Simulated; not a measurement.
# Manganese, beta-Sn type under BLYP: structure, energy and stiffness, part 3 of 3

The plan for manganese in the beta-Sn type structure: relax it, solve it on a dense k-mesh, then scale the cell to 7 volumes from 88 to 112 % of the relaxed one and try a fit of the equation of state. The start is ferromagnetic. The k-meshes are 14×14×10 for the relaxation; 25×25×22 for the dense run; 17×17×15 for the volumes.

DFT, BLYP, plane waves (420 eV) with PAW, scalar-relativistic. The steps go on from the part before.

## 8. The cell scaled to 104 % of its volume

File input.yaml:

```yaml
crystal:
  lattice:
    - [-2.8843800514, 2.8835628277, 1.234648046]
    - [2.8835628277, -2.8843800514, 1.234648046]
    - [1.6583586937, 1.6583586937, -1.2361447927]
  atoms:
    - { symbol: Mn, position: [0.9999986299, 1.3701e-06, 0.0], spin: 0.63 }
    - { symbol: Mn, position: [0.7500013701, 0.2499986299, 0.5], spin: 0.63 }
hamiltonian:
  xc: blyp
  pseudopotentials:
    kind: paw
    paw:
      Mn: "pseudopotentials/Mn.paw"
basis:
  ecutwfc: 420
  fft_grid_basis: typed
kpoints:
  mp_grid: { grid: [17, 17, 15], shift: [0, 0, 0] }
magnetization:
  spin_polarized: true
scf:
  occupations: { method: fermi_dirac, width: 0.05 }
  lower_state_search: "off"
output:
  stress: true
```

The log of the run (excerpt; [...] marks lines left out):

```text
Warning: RAYON_NUM_THREADS=2 ignored (pool sized by the plan → 2); use --threads N
[...]
Pseudopotentials: kind: paw
Pseudopotential: Mn, paw, valence charge 15, recommended cutoff 420 eV (normal), <dir>
Functional definition: BLYP
[...]
Crystal: 2 atoms, lattice volume = 23.614 Å³
Basis set: ecut = 420 eV, 463 PW (Γ), exchange–correlation on 60×60×36 points (8 copies of the dense FFT grid, shifted against one another)
[...]
Spin contamination: 0.0163 ħ² per cell (⟨S²⟩ above its minimum at these occupations)
Per-site moments (μB) at R_I (Å): [(0.7614060960492719, 1.0030303883613667), (0.7614060960492722, 1.0030303883613667)]
Free energy (F): -7811.835801 eV
[...]
E sigma→0 (E₀):  -7811.820895 eV
Entropy (-TS):   -0.029813 eV (-14.906 meV/atom)
Fermi energy:    18.767935 eV
[...]
--- Stress (GPa, compression-positive) ---
       -7.843407       0.080602       0.026614
        0.080602      -7.843407       0.026614
        0.026585       0.026585      -7.006192
  P = ⅓ Tr σ = -7.5643 GPa (-75.643 kbar)
```

Wall time 1.8 min (2 threads of Arm Neoverse V1, shared host); peak memory 1 GiB.

## 9. The cell scaled to 108 % of its volume

input.yaml, as its differences from that of step 8:

```diff
@@ -2,5 +2,5 @@
   lattice:
-    - [-2.8843800514, 2.8835628277, 1.234648046]
-    - [2.8835628277, -2.8843800514, 1.234648046]
-    - [1.6583586937, 1.6583586937, -1.2361447927]
+    - [-2.9208950677, 2.9200674982, 1.2502781615]
+    - [2.9200674982, -2.9208950677, 1.2502781615]
+    - [1.6793528046, 1.6793528046, -1.2517938565]
   atoms:
```

The log of the run (excerpt; [...] marks lines left out):

```text
Warning: RAYON_NUM_THREADS=2 ignored (pool sized by the plan → 2); use --threads N
[...]
[... 3 set-up lines as earlier in the session ...]
[...]
Crystal: 2 atoms, lattice volume = 24.522 Å³
Basis set: ecut = 420 eV, 479 PW (Γ), exchange–correlation on 60×60×36 points (8 copies of the dense FFT grid, shifted against one another)
[...]
Spin contamination: 0.0215 ħ² per cell (⟨S²⟩ above its minimum at these occupations)
Per-site moments (μB) at R_I (Å): [(0.8675583166390707, 1.0157283235215566), (0.8675583166390705, 1.0157283235215566)]
Free energy (F): -7811.774750 eV
[...]
E sigma→0 (E₀):  -7811.759765 eV
Entropy (-TS):   -0.029969 eV (-14.985 meV/atom)
Fermi energy:    17.919391 eV
[...]
--- Stress (GPa, compression-positive) ---
      -14.204385       0.075419       0.016587
        0.075419     -14.204385       0.016587
        0.016575       0.016575     -12.784772
  P = ⅓ Tr σ = -13.7312 GPa (-137.312 kbar)
```

It took 80 s on 2 threads of Arm Neoverse V1, shared host; peak memory 1 GiB.

## 10. The cell scaled to 112 % of its volume

input.yaml, as its differences from that of step 9:

```diff
@@ -2,5 +2,5 @@
   lattice:
-    - [-2.9208950677, 2.9200674982, 1.2502781615]
-    - [2.9200674982, -2.9208950677, 1.2502781615]
-    - [1.6793528046, 1.6793528046, -1.2517938565]
+    - [-2.9565192502, 2.9556815874, 1.265526959]
+    - [2.9556815874, -2.9565192502, 1.265526959]
+    - [1.6998347354, 1.6998347354, -1.2670611399]
   atoms:
@@ -26 +26,5 @@
   stress: true
+  write_density: true
+  write_potential: true
+  elf: true
+  volumetric_format: npy
```

The log of the run (excerpt; [...] marks lines left out):

```text
Warning: RAYON_NUM_THREADS=2 ignored (pool sized by the plan → 2); use --threads N
[...]
[... 3 set-up lines as earlier in the session ...]
[...]
Crystal: 2 atoms, lattice volume = 25.430 Å³
Basis set: ecut = 420 eV, 505 PW (Γ), exchange–correlation on 60×60×40 points (8 copies of the dense FFT grid, shifted against one another)
[...]
Free energy (F): -7811.682696 eV
[...]
E sigma→0 (E₀):  -7811.667462 eV
Entropy (-TS):   -0.030468 eV (-15.234 meV/atom)
Fermi energy:    17.130251 eV
[...]
--- Stress (GPa, compression-positive) ---
      -19.187616      -0.035982       0.029794
       -0.035982     -19.187616       0.029794
        0.029786       0.029786     -17.210136
  P = ⅓ Tr σ = -18.5285 GPa (-185.285 kbar)
--- Band table (eV; the first three rows and the last of 2304) ---
[... band rows left out ...]
[...]
```

Run time: 95 s. Hardware: 2 threads of Arm Neoverse V1, shared host; peak memory 1.1 GiB.

## 11. Fitting the volumes

The cell was scaled evenly, with its shape and the fractional positions fixed.

```
V (Å³/atom)  E − lowest (meV/atom)  P from the stress (GPa)  largest moment (μB)
      9.990                  140.0                    38.23                 0.00
     10.445                   56.3                    21.73                 0.00
     10.899                   13.2                     9.42                 0.39
     11.353                    0.0                     0.12                 0.63
     11.807                   10.8                    -7.56                 0.76
     12.261                   41.3                   -13.73                 0.87
     12.715                   87.5                   -18.53                 0.97
```

No single fit is made: the magnetic state changes along the curve.

## 12. Outcome

The summary covers parts 1 to 3.

| quantity | value |
| --- | --- |
| space group (spins left aside) | Fddd (No. 70) |
| conventional cell | a = 2.437 Å, b = 4.628 Å, c = 8.051 Å |
| volume | 11.353 Å³/atom |
| shortest distance | 2.400 Å |
| gap on the mesh | none (levels filled in part) |
| magnetic state | ferromagnetic, up to 0.63 μB per atom |
| relative to alpha-Mn (A12), ferrimagnetic | +182 meV/atom |

From the guessed start the volume shrank by 8.0 % in 22 steps. What began as beta-Sn type has relaxed into Fddd. What follows belongs to that structure, not to the type named at the start. The mesh has less symmetry than the lattice, which may have let the distortion in. It lies 182 meV/atom above the element's reference form at the same level (alpha-Mn (A12), ferrimagnetic, from a run of its own). The final state is ferromagnetic (largest moment 0.63 μB). No gap shows: it is a metal or semimetal at this level.
